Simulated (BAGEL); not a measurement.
# HF/def2-SVP (density fitting with cc-pvqz-jkfit) run of GeF4 (SMILES [F][Ge]([F])([F])[F])

What is the energy change on altering one bond length of GeF4 at HF/def2-SVP (density fitting with cc-pvqz-jkfit)? 

The results are computed with BAGEL 1.2.2.

8 further runs of the same task are left out: 6 that didn't finish, 2 set aside as unsound or not needed.

**1. The system as given**

GeF4 has 5 atoms, charge 0, and is taken as a singlet. As SMILES, `[F][Ge]([F])([F])[F]`. The shape is that of a PBE0-D4/def2-TZVP optimisation.

Bond lengths: F1–Ge2 1.691 Å, Ge2–F3 1.691 Å, Ge2–F4 1.692 Å, Ge2–F5 1.691 Å. Angles: F1–Ge2–F3 109.5°, F1–Ge2–F4 109.5°, F1–Ge2–F5 109.5°, F3–Ge2–F4 109.5°, F3–Ge2–F5 109.5°, F4–Ge2–F5 109.5°.

**2. A single-point energy at HF/def2-SVP (density fitting with cc-pvqz-jkfit)**

Contents of input.json:

```json
{ "bagel": [

{
  "title": "molecule",
  "basis": "svp",
  "df_basis": "cc-pvqz-jkfit",
  "angstrom": true,
  "geometry": [
    { "atom": "F", "xyz": [   -0.454480,    0.095450,    1.626500 ] },
    { "atom": "Ge", "xyz": [    0.000000,    0.000000,    0.000000 ] },
    { "atom": "F", "xyz": [    1.278170,   -1.095570,   -0.164850 ] },
    { "atom": "F", "xyz": [   -1.316060,   -0.525960,   -0.923330 ] },
    { "atom": "F", "xyz": [    0.492370,    1.526090,   -0.538320 ] }
  ]
},
{
  "title": "hf"
},
{
  "title": "print",
  "file": "orbitals.molden",
  "orbitals": true
}

]}
```

Run with:

```bash
$ BAGEL_NUM_THREADS=1 BAGEL input.json > input.out
```

The log of the run:

```text
* using 1 threads per process

  ===============================================================
  ===============================================================

  *** Geometry ***

  { "atom" : "F", "xyz" : [     -0.858843,      0.180374,      3.073640 ] },
  { "atom" : "Ge", "xyz" : [      0.000000,      0.000000,      0.000000 ] },
  { "atom" : "F", "xyz" : [      2.415391,     -2.070327,     -0.311521 ] },
  { "atom" : "F", "xyz" : [     -2.486993,     -0.993920,     -1.744841 ] },
  { "atom" : "F", "xyz" : [      0.930444,      2.883892,     -1.017277 ] },

  Number of auxiliary basis functions:      642

  Since a DF basis is specified, we compute 2- and 3-index integrals:
    o Being stored without compression. Storage requirement is 0.040 GB

  Number of basis functions:       88
  Number of electrons      :       68

    * METHOD: MOLECULE                             0.28

  *** RHF ***

  === Nuclear Repulsion ===
   453.5041444937

      * DIIS with orbital gradients will be used.

  === RHF iteration (svp) ===
      0      -2472.33250903          0.02469031           0.11
      1      -2472.53368331          0.01643049           0.11
      2      -2472.67574214          0.00079953           0.11
      3      -2472.67613849          0.00029377           0.11
      4      -2472.67619543          0.00004678           0.11
      5      -2472.67619806          0.00001372           0.10
      6      -2472.67619833          0.00000364           0.10
      7      -2472.67619835          0.00000038           0.10
      8      -2472.67619835          0.00000012           0.10
      9      -2472.67619835          0.00000003           0.11
     10      -2472.67619835          0.00000000           0.11
    * SCF iteration converged.

    * Permanent dipole moment:
           (   -0.000002,     0.000010,    -0.000002) a.u.

    * METHOD: HF                                   1.35

    * METHOD: PRINT                                0.01

  ===============================================================
```

Run time: 1.8 s. Hardware: 1 thread of Intel Xeon 6975P-C (Granite Rapids), shared host; peak memory 0.17 GiB.

**3. The distorted shape, same level**

Contents of job.json:

```json
{ "bagel" : [

{
  "title" : "molecule",
  "basis" : "svp",
  "df_basis" : "cc-pvqz-jkfit",
  "angstrom" : "true",
  "geometry" : [
    { "atom" : "F", "xyz" : [   -0.646188,    0.259770,    1.651225 ] },
    { "atom" : "Ge", "xyz" : [   -0.191708,    0.164320,    0.024725 ] },
    { "atom" : "F", "xyz" : [    1.278170,   -1.095570,   -0.164850 ] },
    { "atom" : "F", "xyz" : [   -1.507768,   -0.361640,   -0.898605 ] },
    { "atom" : "F", "xyz" : [    0.300662,    1.690410,   -0.513595 ] }
  ]
},
{ "title" : "hf" },
{ "title" : "print", "file" : "orbitals.molden", "orbitals" : "true" }

]}
```

Run with:

```bash
$ BAGEL_NUM_THREADS=1 BAGEL job.json > job.out
```

The log of the run:

```text
* using 1 threads per process

  ===============================================================
  ===============================================================

  *** Geometry ***

  { "atom" : "F", "xyz" : [     -1.221118,      0.490894,      3.120363 ] },
  { "atom" : "Ge", "xyz" : [     -0.362276,      0.310520,      0.046723 ] },
  { "atom" : "F", "xyz" : [      2.415391,     -2.070327,     -0.311521 ] },
  { "atom" : "F", "xyz" : [     -2.849269,     -0.683401,     -1.698117 ] },
  { "atom" : "F", "xyz" : [      0.568169,      3.194412,     -0.970554 ] },

  Number of auxiliary basis functions:      642

  Since a DF basis is specified, we compute 2- and 3-index integrals:
    o Being stored without compression. Storage requirement is 0.040 GB

  Number of basis functions:       88
  Number of electrons      :       68

    * METHOD: MOLECULE                             0.28

  *** RHF ***

  === Nuclear Repulsion ===
   438.4527745204

      * DIIS with orbital gradients will be used.

  === RHF iteration (svp) ===
      0      -2472.26646640          0.02544838           0.11
      1      -2472.46902046          0.01787522           0.11
      2      -2472.64109088          0.00099209           0.11
      3      -2472.64176343          0.00040148           0.11
      4      -2472.64190249          0.00009961           0.11
      5      -2472.64191557          0.00004252           0.11
      6      -2472.64191771          0.00001694           0.10
      7      -2472.64191819          0.00000347           0.10
      8      -2472.64191820          0.00000125           0.11
      9      -2472.64191821          0.00000057           0.11
     10      -2472.64191821          0.00000017           0.11
     11      -2472.64191821          0.00000008           0.10
     12      -2472.64191821          0.00000002           0.11
     13      -2472.64191821          0.00000001           0.11
    * SCF iteration converged.

    * Permanent dipole moment:
           (    0.297418,    -0.254916,    -0.038363) a.u.

    * METHOD: HF                                   1.68

    * METHOD: PRINT                                0.01

  ===============================================================
```

It took 2.1 s on 1 thread of Intel Xeon 6975P-C (Granite Rapids), shared host; peak memory 0.17 GiB.

**4. What came out**

At HF/def2-SVP (density fitting with cc-pvqz-jkfit):

| quantity | value |
| --- | --- |
| first shape: total energy | -2472.67620 Eh |
| first shape: dipole moment | 0.00 D |
| first shape: HOMO energy | -18.51 eV |
| first shape: LUMO energy | 2.45 eV |
| first shape: HOMO–LUMO gap | 20.96 eV |
| distorted shape: total energy | -2472.64192 Eh |
| distorted shape: dipole moment | 1.00 D |
| distorted shape: HOMO energy | -17.41 eV |
| distorted shape: LUMO energy | 1.34 eV |
| distorted shape: HOMO–LUMO gap | 18.76 eV |
| energy change with the Ge2–F3 bond stretched from 1.691 to 1.945 Å | 0.933 eV |

**Reading.** With the Ge2–F3 bond stretched from 1.691 to 1.945 Å the energy rises by 0.93 eV (90.0 kJ/mol). The first shape isn't relaxed at this level, so the change isn't measured from a minimum.
